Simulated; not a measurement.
# NaHg2: the cost of one run

Program: an electronic-structure code. Level of theory: DFT PBEsol, scalar-relativistic, plane waves, PAW. These are calculated values, not measurements.

1 further run of the same task is left out (set aside as unsound or not needed).

**1. The system as given**

The structure is hexagonal, space group P6/mmm (No. 191). Conventional cell: a = 5.029 Å, b = 5.029 Å, c = 3.230 Å, α = 90.00°, β = 90.00°, γ = 120.00°. Around Na (site symmetry 6/mmm) lie 2 Na at 3.23 Å and 12 Hg at 3.32 Å. Hg (site symmetry -6m2) has 5 Hg at 2.90 to 3.23 Å and 6 Na at 3.32 Å as nearest neighbours.

Structure file:

```
CELL_PARAMETERS angstrom
5.02900 0.00000 0.00000
-2.51450 4.35524 0.00000
0.00000 0.00000 3.23040
ATOMIC_POSITIONS crystal
Na 0.00000 0.00000 0.00000
Hg 0.33333 0.66667 0.50000
Hg 0.66667 0.33333 0.50000
```

The structure comes from the Crystallography Open Database.

**2. One atom moved**

What differs from the listed cell: atom 3 (Hg) moved by 0.23 Å.

Input file input.yaml:

```yaml
crystal:
  lattice:
    - [5.0289992398, 0.0, 0.0]
    - [-2.5144996199, 4.3552410973, 0.0]
    - [0.0, 0.0, 3.2304]
  atoms:
    - { symbol: Na, position: [0.0, 0.0, 0.0] }
    - { symbol: Hg, position: [0.3333333333, 0.6666666667, 0.5] }
    - { symbol: Hg, position: [0.6674419103, 0.3475185411, 0.5662487618] }
basis:
  ecutwfc: 420
kpoints:
  mp_grid: { grid: [9, 9, 12] }
hamiltonian:
  xc: pbesol
scf:
  occupations: { method: gaussian, width: 0.1 }
output:
  forces: true
  stress: true
  eigenvalues: true
```

What time and memory should one allow on 1 thread of an x86-64 CPU, shared host?

About 68 s, with a peak of 1.1 GiB.
